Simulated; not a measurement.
# In3C5: one candidate of a structure search, part 2 of 4

Aim: relax a trial structure of In3C5 and see where it ends.

DFT PBE, scalar-relativistic, plane waves, PAW.

## (4) Rough relaxation on the coarse mesh

input.yaml

```yaml
crystal:
  lattice:
    - [5.14253938, 0.0, 0.0]
    - [0.0, 5.14253938, 0.0]
    - [0.0, 0.0, 5.14253938]
  atoms:
    - { symbol: In, position: [0.5, 0.0, 0.0] }
    - { symbol: In, position: [0.0, 0.5, 0.0] }
    - { symbol: In, position: [0.0, 0.0, 0.5] }
    - { symbol: C, position: [0.0, 0.0, 0.0] }
    - { symbol: C, position: [0.0, 0.5, 0.5] }
    - { symbol: C, position: [0.5, 0.0, 0.5] }
    - { symbol: C, position: [0.5, 0.5, 0.0] }
    - { symbol: C, position: [0.5, 0.5, 0.5] }
basis:
  ecutwfc: 420
kpoints:
  mp_grid: { grid: [4, 4, 4] }
hamiltonian:
  xc: pbe
scf:
  occupations: { method: gaussian, width: 0.1 }
  lower_state_search: "off"
output:
  forces: true
  stress: true
  eigenvalues: true
relax:
  adjacent_minimum: "off"
  f_tol: 0.04
  max_steps: 70
  cell: { stress_tol: 0.4 }
```

Launch:

```
$ dft run input.yaml --threads 1 --pin off --max-ram 2560MiB --backend cpu --events-out ev --progress --plain --runs-dir out
```

Output:

```text
Warning: RAYON_NUM_THREADS=1 ignored (pool sized by the plan → 1); use --threads N
Engine: dft, x86_64-unknown-linux-gnu
Pseudopotentials: kind: paw
Pseudopotential: In, paw, valence charge 13, recommended cutoff 420 eV (normal), In.paw
Pseudopotential: C, paw, valence charge 4, recommended cutoff 420 eV (normal), C.paw
Functional definition: PBE
  parameter kappa = 0.804
  parameter beta = 0.06672455060314922
  exchange = pbe_x(kappa = kappa, mu = beta*pi^2/3)
  correlation = pbe_c(beta = beta)
Crystal: 8 atoms, lattice volume = 135.998 Å³
Basis set: ecut = 420 eV, 2601 PW (Γ), exchange–correlation on 72×72×72 points (8 copies of the dense FFT grid, shifted against one another)
Bands: 38, of which v1, the nominal top of the filled ones, is band 30 counted from 1 (29 counted from 0)
Symmetry: 48 space group operations
Space group: Pm-3m (ITA 221), of the structure as read, at distance tolerance 5.1e-5 Å
k-points: 10 of 64
Non-local potential: In, projectors of the file, l = 0: 2, l = 1: 2, l = 2: 2, l = 3: 2
Non-local potential: C, projectors of the file, l = 0: 2, l = 1: 2, l = 2: 1
PAW form: soft (Blöchl's): semilocal exchange-correlation on the pseudo side does not see the compensation charge
PAW one-centre angular grid: In, 590 points (default); XC on 64 Gauss nodes
PAW one-centre angular grid: C, 110 points (default); XC on 64 Gauss nodes
Initial density: superposition of atomic densities (neutral atoms: chi_scale 0, normalization atom), corrected by the library's trained network
Initial wavefunctions: pseudopotential atomic-orbital guess
Functional: x = pbe(κ = 0.804, μ = 0.2195149727645171), c = pbe(β = 0.06672455060314922)
SCF iter   1: F=—  HF=-18027.244832 eV  |F-HF|=—  |Δ(HF+E_count)|=         —  Δρ=4.43e-3  dr2=7.62e-2  ethr=1.77e-3  ⟨swp⟩=7.3  Hψ=1483  notcnv=0
preconditioner: auto → Kerker (q_TF=auto, 2.374 Å⁻¹)  [metal: Δε(μ)=0.028 eV  Ē_g=11.519 eV  σ=0.100 eV  W_gap=0.16  n_scr=26 (ndim 8)  ℏωp=24.5 eV  f_vac=0.000  D(μ)=9.20/eV (n_scr^D=92)]
SCF iter   2: F=—  HF=-18027.234229 eV  |F-HF|=—  |Δ(HF+E_count)|=   1.06e-2  Δρ=2.80e-3  dr2=3.18e-2  ethr=1.29e-4  ⟨swp⟩=1.0  Hψ=460  notcnv=0
SCF iter   3: F=—  HF=-18027.228658 eV  |F-HF|=—  |Δ(HF+E_count)|=   5.57e-3  Δρ=8.48e-4  dr2=1.23e-3  ethr=5.39e-5  ⟨swp⟩=1.6  Hψ=391  notcnv=0
SCF iter   4: F=—  HF=-18027.228391 eV  |F-HF|=—  |Δ(HF+E_count)|=   2.66e-4  Δρ=3.81e-4  dr2=2.69e-4  ethr=2.08e-6  ⟨swp⟩=2.7  Hψ=660  notcnv=0
SCF iter   5: F=—  HF=-18027.228364 eV  |F-HF|=—  |Δ(HF+E_count)|=   2.78e-5  Δρ=1.25e-4  dr2=1.79e-5  ethr=4.56e-7  ⟨swp⟩=3.0  Hψ=724  notcnv=0
SCF iter   6: F=—  HF=-18027.228521 eV  |F-HF|=—  |Δ(HF+E_count)|=   1.57e-4  Δρ=2.78e-5  dr2=9.93e-7  ethr=3.04e-8  ⟨swp⟩=2.0  Hψ=632  notcnv=0
SCF iter   7: F=—  HF=-18027.228521 eV  |F-HF|=—  |Δ(HF+E_count)|=   1.17e-7  Δρ=9.89e-6  dr2=1.12e-7  ethr=1.68e-9  ⟨swp⟩=2.4  Hψ=656  notcnv=0
SCF iter   8: F=-18027.228521 eV  HF=-18027.228521 eV  |F-HF|=1.12e-9  |Δ(HF+E_count)|=   7.71e-9  Δρ=9.32e-7  dr2=1.16e-9  ethr=1.69e-10  ⟨swp⟩=8.3  Hψ=1286  notcnv=0
SCF 1 converged in 8 iterations: F = -18027.228521 eV  dr2 = 1.16e-9
relax step   1: F+E_penalty+E_count = -18027.22852053 eV  Δ(F+E_penalty+E_count) = +0.000e0 eV  max|allowed force component| = 2.655e-29 eV/Å  Δτ_max = 0.0000 Å  P = -18.781 GPa  Ω = 135.998 Å³  (8 SCF iters, dr2 threshold 1.00e-7 eV, accepted)
Crystal: 8 atoms, lattice volume = 117.062 Å³
Basis set: ecut = 420 eV, 2301 PW (Γ), exchange–correlation on 72×72×72 points (8 copies of the dense FFT grid, shifted against one another)
Initial density: handed on by an earlier stage of this run
Initial wavefunctions: those handed on with the density
iter 1 solved again at ethr=1.35e-3 eV; its pass at ethr=3.10e-3 eV (dr2=7.94e-1 eV) is discarded
SCF iter   1: F=—  HF=-18029.338312 eV  |F-HF|=—  |Δ(HF+E_count)|=         —  Δρ=1.89e-2  dr2=7.94e-1  ethr=1.35e-3  ⟨swp⟩=1.2  Hψ=1960  notcnv=0
preconditioner: auto → Resta (q_TF=auto, 2.434 Å⁻¹)  ε∞=5.8  [insulator: Δε(μ)=0.105 eV  Ē_g=12.074 eV  σ=0.100 eV  W_gap=0.54  n_scr=26 (ndim 8)  ℏωp=26.4 eV  f_vac=0.000  D(μ)=4.97/eV (n_scr^D=32)  ε∞_Penn≈5.8]
SCF iter   2: F=—  HF=-18029.226987 eV  |F-HF|=—  |Δ(HF+E_count)|=   1.11e-1  Δρ=9.00e-3  dr2=1.81e-1  ethr=1.35e-3  ⟨swp⟩=1.9  Hψ=440  notcnv=0
SCF iter   3: F=—  HF=-18029.198200 eV  |F-HF|=—  |Δ(HF+E_count)|=   2.88e-2  Δρ=1.43e-3  dr2=1.90e-3  ethr=3.06e-4  ⟨swp⟩=2.0  Hψ=538  notcnv=0  defer=2
SCF iter   4: F=—  HF=-18029.198466 eV  |F-HF|=—  |Δ(HF+E_count)|=   2.66e-4  Δρ=3.14e-4  dr2=2.81e-4  ethr=3.23e-6  ⟨swp⟩=2.0  Hψ=526  notcnv=0  defer=2
SCF iter   5: F=—  HF=-18029.198466 eV  |F-HF|=—  |Δ(HF+E_count)|=   3.11e-7  Δρ=6.36e-5  dr2=5.51e-6  ethr=4.75e-7  ⟨swp⟩=1.7  Hψ=389  notcnv=0  defer=2
SCF iter   6: F=—  HF=-18029.198469 eV  |F-HF|=—  |Δ(HF+E_count)|=   3.23e-6  Δρ=2.41e-5  dr2=1.12e-6  ethr=1.36e-9  ⟨swp⟩=8.3  Hψ=1660  notcnv=0
SCF iter   7: F=-18029.198469 eV  HF=-18029.198469 eV  |F-HF|=1.05e-9  |Δ(HF+E_count)|=   6.81e-8  Δρ=1.70e-6  dr2=2.94e-9  ethr=1.36e-9  ⟨swp⟩=4.1  Hψ=1103  notcnv=0
SCF 2 converged in 7 iterations: F = -18029.198469 eV  dr2 = 2.94e-9
relax step   2: F+E_penalty+E_count = -18029.19846895 eV  Δ(F+E_penalty+E_count) = -1.970e0 eV  max|allowed force component| = 6.590e-30 eV/Å  Δτ_max = 0.0000 Å  P = -13.223 GPa  Ω = 117.062 Å³  energy of the carried Pulay correction = +2.200e-2 eV  (7 SCF iters, dr2 threshold 8.00e-7 eV, accepted)
Crystal: 8 atoms, lattice volume = 99.971 Å³
Basis set: ecut = 420 eV, 1935 PW (Γ), exchange–correlation on 72×72×72 points (8 copies of the dense FFT grid, shifted against one another)
iter 1 solved again at ethr=1.43e-3 eV; its pass at ethr=3.10e-3 eV (dr2=8.46e-1 eV) is discarded
SCF iter   1: F=—  HF=-18030.102185 eV  |F-HF|=—  |Δ(HF+E_count)|=         —  Δρ=2.22e-2  dr2=8.45e-1  ethr=1.43e-3  ⟨swp⟩=1.5  Hψ=2041  notcnv=0
preconditioner: auto → Resta (q_TF=auto, 2.499 Å⁻¹)  ε∞=5.9  [insulator: Δε(μ)=0.170 eV  Ē_g=12.904 eV  σ=0.100 eV  W_gap=0.77  n_scr=26 (ndim 8)  ℏωp=28.5 eV  f_vac=0.000  D(μ)=2.20/eV (n_scr^D=18)  ε∞_Penn≈5.9]
SCF iter   2: F=—  HF=-18029.963201 eV  |F-HF|=—  |Δ(HF+E_count)|=   1.39e-1  Δρ=1.06e-2  dr2=2.03e-1  ethr=1.43e-3  ⟨swp⟩=2.0  Hψ=467  notcnv=0
SCF iter   3: F=—  HF=-18029.923793 eV  |F-HF|=—  |Δ(HF+E_count)|=   3.94e-2  Δρ=1.59e-3  dr2=2.29e-3  ethr=3.45e-4  ⟨swp⟩=2.0  Hψ=559  notcnv=0  defer=4
SCF iter   4: F=—  HF=-18029.923788 eV  |F-HF|=—  |Δ(HF+E_count)|=   4.52e-6  Δρ=2.54e-4  dr2=1.24e-4  ethr=3.88e-6  ⟨swp⟩=2.0  Hψ=512  notcnv=0  defer=4
SCF iter   5: F=—  HF=-18029.923697 eV  |F-HF|=—  |Δ(HF+E_count)|=   9.10e-5  Δρ=7.99e-5  dr2=9.73e-6  ethr=2.10e-7  ⟨swp⟩=2.0  Hψ=477  notcnv=0  defer=4
SCF iter   6: F=-18029.923696 eV  HF=-18029.923697 eV  |F-HF|=1.77e-7  |Δ(HF+E_count)|=   7.58e-7  Δρ=2.30e-5  dr2=5.41e-7  ethr=1.36e-9  ⟨swp⟩=8.7  Hψ=1768  notcnv=0
SCF 3 converged in 6 iterations: F = -18029.923696 eV  dr2 = 5.41e-7
relax step   3: F+E_penalty+E_count = -18029.92369647 eV  Δ(F+E_penalty+E_count) = -7.252e-1 eV  max|allowed force component| = 2.033e-29 eV/Å  Δτ_max = 0.0000 Å  P = +2.580 GPa  Ω = 99.971 Å³  energy of the carried Pulay correction = +4.491e-2 eV  (6 SCF iters, dr2 threshold 8.00e-7 eV, accepted)
Crystal: 8 atoms, lattice volume = 102.411 Å³
Basis set: ecut = 420 eV, 2007 PW (Γ), exchange–correlation on 72×72×72 points (8 copies of the dense FFT grid, shifted against one another)
iter 1 solved again at ethr=5.79e-5 eV; its pass at ethr=3.10e-3 eV (dr2=3.42e-2 eV) is discarded
SCF iter   1: F=—  HF=-18029.940039 eV  |F-HF|=—  |Δ(HF+E_count)|=         —  Δρ=4.20e-3  dr2=3.38e-2  ethr=5.79e-5  ⟨swp⟩=1.5  Hψ=1828  notcnv=0
preconditioner: auto → Resta (q_TF=auto, 2.489 Å⁻¹)  ε∞=5.9  [insulator: Δε(μ)=0.114 eV  Ē_g=12.791 eV  σ=0.100 eV  W_gap=0.55  n_scr=26 (ndim 8)  ℏωp=28.2 eV  f_vac=0.000  D(μ)=5.17/eV (n_scr^D=56)  ε∞_Penn≈5.9]
SCF iter   2: F=—  HF=-18029.935470 eV  |F-HF|=—  |Δ(HF+E_count)|=   4.57e-3  Δρ=2.11e-3  dr2=8.71e-3  ethr=5.73e-5  ⟨swp⟩=1.1  Hψ=381  notcnv=0
SCF iter   3: F=—  HF=-18029.934005 eV  |F-HF|=—  |Δ(HF+E_count)|=   1.47e-3  Δρ=2.82e-4  dr2=1.13e-4  ethr=1.48e-5  ⟨swp⟩=1.9  Hψ=443  notcnv=0
SCF iter   4: F=—  HF=-18029.933944 eV  |F-HF|=—  |Δ(HF+E_count)|=   6.10e-5  Δρ=5.39e-5  dr2=2.50e-6  ethr=1.92e-7  ⟨swp⟩=2.0  Hψ=500  notcnv=0
iter 5 did not close the SCF: its close was put off for the readings that it lacked (scf_convergence_deferred on its scf_iter line)
SCF iter   5: F=-18029.933944 eV  HF=-18029.933944 eV  |F-HF|=9.65e-9  |Δ(HF+E_count)|=   2.56e-7  Δρ=1.41e-5  dr2=2.05e-7  ethr=4.24e-9  ⟨swp⟩=2.0  Hψ=516  notcnv=0
SCF iter   6: F=-18029.933944 eV  HF=-18029.933944 eV  |F-HF|=7.75e-10  |Δ(HF+E_count)|=   3.84e-8  Δρ=3.48e-6  dr2=1.04e-8  ethr=3.48e-10  ⟨swp⟩=2.9  Hψ=1301  notcnv=0
SCF 4 converged in 6 iterations: F = -18029.933944 eV  dr2 = 1.04e-8
relax step   4: F+E_penalty+E_count = -18029.93394407 eV  Δ(F+E_penalty+E_count) = -1.025e-2 eV  max|allowed force component| = 8.089e-29 eV/Å  Δτ_max = 0.0000 Å  P = -0.703 GPa  Ω = 102.411 Å³  energy of the carried Pulay correction = +4.144e-2 eV  (6 SCF iters, dr2 threshold 8.00e-7 eV, accepted)
Crystal: 8 atoms, lattice volume = 101.865 Å³
iter 1 solved again at ethr=2.25e-6 eV; its pass at ethr=3.10e-3 eV (dr2=1.33e-3 eV) is discarded
SCF iter   1: F=—  HF=-18029.936267 eV  |F-HF|=—  |Δ(HF+E_count)|=         —  Δρ=8.85e-4  dr2=1.45e-3  ethr=2.25e-6  ⟨swp⟩=2.4  Hψ=1749  notcnv=0
preconditioner: auto → Resta (q_TF=auto, 2.491 Å⁻¹)  ε∞=5.9  [insulator: Δε(μ)=0.152 eV  Ē_g=12.814 eV  σ=0.100 eV  W_gap=0.69  n_scr=26 (ndim 8)  ℏωp=28.3 eV  f_vac=0.000  D(μ)=4.12/eV (n_scr^D=32)  ε∞_Penn≈5.9]
SCF iter   2: F=—  HF=-18029.936057 eV  |F-HF|=—  |Δ(HF+E_count)|=   2.10e-4  Δρ=4.29e-4  dr2=3.54e-4  ethr=2.25e-6  ⟨swp⟩=1.2  Hψ=382  notcnv=0
SCF iter   3: F=—  HF=-18029.935929 eV  |F-HF|=—  |Δ(HF+E_count)|=   1.28e-4  Δρ=6.15e-5  dr2=3.94e-6  ethr=5.99e-7  ⟨swp⟩=1.9  Hψ=461  notcnv=0
iter 4 did not close the SCF: its close was put off for the readings that it lacked (scf_convergence_deferred on its scf_iter line)
SCF iter   4: F=-18029.935929 eV  HF=-18029.935929 eV  |F-HF|=1.59e-7  |Δ(HF+E_count)|=   3.43e-8  Δρ=1.51e-5  dr2=2.46e-7  ethr=6.68e-9  ⟨swp⟩=2.0  Hψ=508  notcnv=0
iter 5 did not close the SCF: its close was put off for the readings that it lacked (scf_convergence_deferred on its scf_iter line)
SCF iter   5: F=-18029.935929 eV  HF=-18029.935929 eV  |F-HF|=1.41e-9  |Δ(HF+E_count)|=   4.41e-8  Δρ=3.09e-6  dr2=1.15e-8  ethr=4.18e-10  ⟨swp⟩=2.3  Hψ=671  notcnv=0
SCF iter   6: F=-18029.935929 eV  HF=-18029.935929 eV  |F-HF|=6.58e-10  |Δ(HF+E_count)|=   2.52e-9  Δρ=1.17e-6  dr2=1.59e-9  ethr=1.95e-11  ⟨swp⟩=1.3  Hψ=952  notcnv=0
SCF 5 converged in 6 iterations: F = -18029.935929 eV  dr2 = 1.59e-9
relax step   5: F+E_penalty+E_count = -18029.93592918 eV  Δ(F+E_penalty+E_count) = -1.985e-3 eV  max|allowed force component| = 3.944e-30 eV/Å  Δτ_max = 0.0000 Å  P = -0.007 GPa  Ω = 101.865 Å³  energy of the carried Pulay correction = +4.221e-2 eV  (6 SCF iters, dr2 threshold 8.00e-7 eV, accepted)
Basis set: ecut = 420 eV, 1935 PW (Γ), exchange–correlation on 64×64×64 points (8 copies of the dense FFT grid, shifted against one another)
Initial wavefunctions: pseudopotential atomic-orbital guess (no wavefunctions were taken with the density)
iter 1 solved again at ethr=8.91e-8 eV; its pass at ethr=3.10e-3 eV (dr2=5.26e-5 eV) is discarded
SCF iter   1: F=—  HF=-18029.916267 eV  |F-HF|=—  |Δ(HF+E_count)|=         —  Δρ=5.36e-4  dr2=4.37e-5  ethr=8.91e-8  ⟨swp⟩=3.3  Hψ=2503  notcnv=0
preconditioner: auto → Resta (q_TF=auto, 2.491 Å⁻¹)  ε∞=5.9  [insulator: Δε(μ)=0.150 eV  Ē_g=12.816 eV  σ=0.100 eV  W_gap=0.68  n_scr=26 (ndim 8)  ℏωp=28.3 eV  f_vac=0.000  D(μ)=4.28/eV (n_scr^D=32)  ε∞_Penn≈5.9]
SCF iter   2: F=—  HF=-18029.916438 eV  |F-HF|=—  |Δ(HF+E_count)|=   1.72e-4  Δρ=2.75e-4  dr2=1.07e-5  ethr=7.40e-8  ⟨swp⟩=2.9  Hψ=758  notcnv=0
SCF iter   3: F=—  HF=-18029.916470 eV  |F-HF|=—  |Δ(HF+E_count)|=   3.14e-5  Δρ=4.56e-5  dr2=4.72e-7  ethr=1.82e-8  ⟨swp⟩=2.6  Hψ=617  notcnv=0
SCF iter   4: F=—  HF=-18029.916484 eV  |F-HF|=—  |Δ(HF+E_count)|=   1.46e-5  Δρ=1.93e-6  dr2=2.30e-9  ethr=8.01e-10  ⟨swp⟩=2.5  Hψ=639  notcnv=0
iter 5 did not close the SCF: its close was put off for the readings that it lacked (scf_convergence_deferred on its scf_iter line)
SCF iter   5: F=-18029.916484 eV  HF=-18029.916484 eV  |F-HF|=2.18e-11  |Δ(HF+E_count)|=   1.82e-9  Δρ=4.26e-7  dr2=1.10e-10  ethr=3.89e-12  ⟨swp⟩=2.0  Hψ=561  notcnv=0
SCF iter   6: F=-18029.916484 eV  HF=-18029.916484 eV  |F-HF|=7.28e-12  |Δ(HF+E_count)|=  3.64e-12  Δρ=4.76e-8  dr2=2.67e-12  ethr=1.00e-12  ⟨swp⟩=2.6  Hψ=992  notcnv=0
SCF 6 converged in 6 iterations: F = -18029.916484 eV  dr2 = 2.67e-12
relax step   6: F+E_penalty+E_count = -18029.91648422 eV  Δ(F+E_penalty+E_count) = +1.944e-2 eV  max|allowed force component| = 2.695e-30 eV/Å  Δτ_max = 0.0000 Å  P = -0.179 GPa  Ω = 101.865 Å³  stress off target by 1.79e-1 GPa  SCF on the basis re-selected at this cell (its energy is not comparable with the rows above)  (6 SCF iters)
basis re-selected at this cell: Δ(F+E_penalty+E_count) = +1.944e-2 eV, ΔP = -0.172 GPa vs the last step (what re-selecting the basis moved, of the pressure what is left beyond the Pulay correction that the steps carried, after the strain that the cell walked since its last selection, with what the two solves' SCF thresholds leave and, on support functions, any second-order correction that the steps lacked; it is no measure of the basis error at this ecutwfc). The dense FFT grid was sized anew with the basis: this SCF ran on 32×32×32 points, the steps before it on 36×36×36, so part of this shift can come from that change (see relax.cell in the input reference). This SCF's stress stands 1.79e-1 GPa from its target on what of the cell is left free (relax.cell.stress_tol is 4.00e-1 GPa) and its largest allowed force component is 2.70e-30 eV/Å (relax.f_tol is 4.00e-2 eV/Å): within both
SCF converged after 6 iterations
Free energy (F): -18029.916484 eV
Harris-Foulkes:  -18029.916484 eV  (|F-HF|=7.28e-12)
Internal energy: -18029.895071 eV  (E = F + TS)
E sigma→0 (E₀):  -18029.905778 eV
Entropy (-TS):   -0.021413 eV (-2.677 meV/atom)
Fermi energy:    10.876024 eV
--- Per-component energies (eV) ---
  E_band       = 74.548349
  E_kinetic    = 1136.479673
  E_local      = -3351.887511  (includes V_loc(G=0)·N_el)
  E_nonlocal   = 1244.324388
  E_hartree    = 1287.027871
  E_xc         = -875.362165
  E_vxc        = -582.178608  (∫ρ·V_xc dr)
  E_paw        = -12961.783117  (= ΣΔE_a)
  E_vpaw       = -946.245497  (= ΣTr[D̂ρ^β])
  E_aug_tail   = 0.000090  (compensation charges beyond the density's cutoff)
  E_ewald      = -4508.694301
  E_smearing   = -0.021413  (= −TS)
  E_closure    = -0.000000  (closes the sum)
  Σ components = -18029.916484   (vs F -18029.916484, Δ=0.00e0)
--- Forces (eV/Å), atoms counted from 1 ---
  atom   1  In    -0.00000000     0.00000000    -0.00000000
  atom   2  In     0.00000000    -0.00000000     0.00000000
  atom   3  In    -0.00000000     0.00000000     0.00000000
  atom   4  C      0.00000000    -0.00000000    -0.00000000
  atom   5  C     -0.00000000     0.00000000    -0.00000000
  atom   6  C      0.00000000     0.00000000     0.00000000
  atom   7  C      0.00000000     0.00000000    -0.00000000
  atom   8  C      0.00000000    -0.00000000     0.00000000
  max |Σ_I F_I| component: 2.24e-30 eV/Å
--- Stress (GPa, compression-positive) ---
       -0.178726      -0.000000       0.000000
       -0.000000      -0.178726       0.000000
        0.000000       0.000000      -0.178726
  P = ⅓ Tr σ = -0.1787 GPa (-1.787 kbar)
--- Band table (eV; the first three rows and the last of 10) ---
  k-point 0: bands = ["-4.1078", "-3.6726", "-3.6726", "-3.2023", "-3.2023", "-3.2023", "-2.8939", "-2.8611", "-2.8611", "-2.8467", "-2.8467", "-2.8467", "-2.7501", "-2.6220", "-2.6220", "-2.6220", "2.0990", "2.7694", "2.7694", "5.2467", "5.2467", "5.2467", "5.3570", "8.3224", "8.3224", "8.3224", "8.9125", "8.9125", "8.9125", "10.9772", "10.9772", "10.9772", "11.8445", "11.8445", "14.2783", "15.9411", "15.9411", "15.9411"]
  k-point 1: bands = ["-3.9700", "-3.6326", "-3.5438", "-3.1911", "-3.1367", "-3.1367", "-3.0152", "-2.8723", "-2.8593", "-2.8593", "-2.8580", "-2.8196", "-2.7200", "-2.7200", "-2.6219", "-2.4691", "0.7954", "2.5778", "2.6853", "4.4350", "5.6649", "5.6649", "7.1085", "7.9154", "7.9374", "7.9374", "9.0122", "9.0122", "9.0438", "10.2791", "10.6361", "10.6361", "13.2275", "13.8642", "14.5732", "15.6602", "15.9620", "15.9620"]
  k-point 2: bands = ["-3.7999", "-3.5227", "-3.3587", "-3.2729", "-3.1790", "-2.9872", "-2.9872", "-2.9826", "-2.9350", "-2.9350", "-2.8700", "-2.8451", "-2.8380", "-2.8380", "-2.6219", "-1.4019", "-0.9617", "2.5942", "3.0963", "3.3900", "6.6805", "6.6805", "6.7958", "6.7958", "7.3337", "8.4861", "9.0781", "9.6373", "9.6373", "9.9453", "9.9453", "11.6248", "11.8393", "15.9906", "15.9906", "16.0593", "16.1637", "16.3497"]
  k-point 9: bands = ["-3.2460", "-3.2460", "-3.2460", "-3.2348", "-3.2348", "-3.2348", "-3.1777", "-2.9769", "-2.9769", "-2.9769", "-2.8041", "-2.8041", "-2.7071", "-2.7071", "-2.7071", "0.3280", "0.6379", "0.6379", "0.6379", "1.1251", "4.0668", "4.0668", "4.0668", "11.7007", "11.7007", "11.7007", "11.7599", "11.7599", "11.9609", "11.9609", "11.9609", "11.9922", "11.9922", "11.9922", "12.7846", "15.6565", "16.3449", "16.3449"]
--- Relaxed structure (5 steps of the walk, 5 accepted, 1 SCFs on fresh bases) ---
  F+E_penalty+E_count = -18029.91648422 eV   max|allowed force component| = 2.695e-30 eV/Å   (the final SCF, on the basis selected at the relaxed cell)
  cell:  # Å, volume = 101.8651 Å³
    - [4.670268591767786, 7.928160832265946e-33, 0.0]
    - [5.8738355582528935e-33, 4.670268591767786, 0.0]
    - [2.0543252740130518e-33, 0.0, 4.670268591767786]
  atoms:
    - { symbol: In, position: [0.5, 2.292163015375067e-47, -1.77403344981574e-48] }
    - { symbol: In, position: [6.354765374715204e-47, 0.5, 1.5256687668415362e-47] }
    - { symbol: In, position: [-2.0184719090616262e-47, 5.258346022344466e-48, 0.5] }
    - { symbol: C, position: [-4.5570484242141825e-48, 1.6612160101165203e-47, -3.193260209668332e-48] }
    - { symbol: C, position: [-5.285659490678326e-47, 0.5, 0.5] }
    - { symbol: C, position: [0.5, -1.8816263559049057e-47, 0.5] }
    - { symbol: C, position: [0.5, 0.5, -3.54806689963148e-49] }
    - { symbol: C, position: [0.5, 0.5, 0.5] }
```

Run time: 32 s. Hardware: 1 thread of Intel Xeon at 2.70GHz, shared host; peak memory 0.41 GiB.

Step by step:

| step | energy from step 1 (eV/cell) | largest force component (eV/Å) | pressure (GPa) | volume (Å³) |
| --- | --- | --- | --- | --- |
| 1 | 0.0000 | 0.0000 | -18.78 | 136.00 |
| 2 | -1.9699 | 0.0000 | -13.22 | 117.06 |
| 3 | -2.6952 | 0.0000 | 2.58 | 99.97 |
| 4 | -2.7054 | 0.0000 | -0.70 | 102.41 |
| 5 | -2.7074 | 0.0000 | -0.01 | 101.87 |
| 6 | -2.6880 | 0.0000 | -0.18 | 101.87 |

Step 1 is the start. Step 6 repeats the geometry before it on a plane-wave basis chosen anew for that cell, so its energy need not be comparable with the rows above.

|  | before | after | change |
| --- | --- | --- | --- |
| a (Å) | 5.143 | 4.670 | -9.2 % |
| b (Å) | 5.143 | 4.670 | -9.2 % |
| c (Å) | 5.143 | 4.670 | -9.2 % |
| volume (Å³/atom) | 17.00 | 12.73 | -25.1 % |
| shortest distance (Å) | 2.571 | 2.335 | -9.2 % |
| space group (0.01 Å) | Pm-3m | Pm-3m | same |

The run keeps the 48 symmetry operations of the start, so it could not have lowered the symmetry.

[end of part 2 of 4]
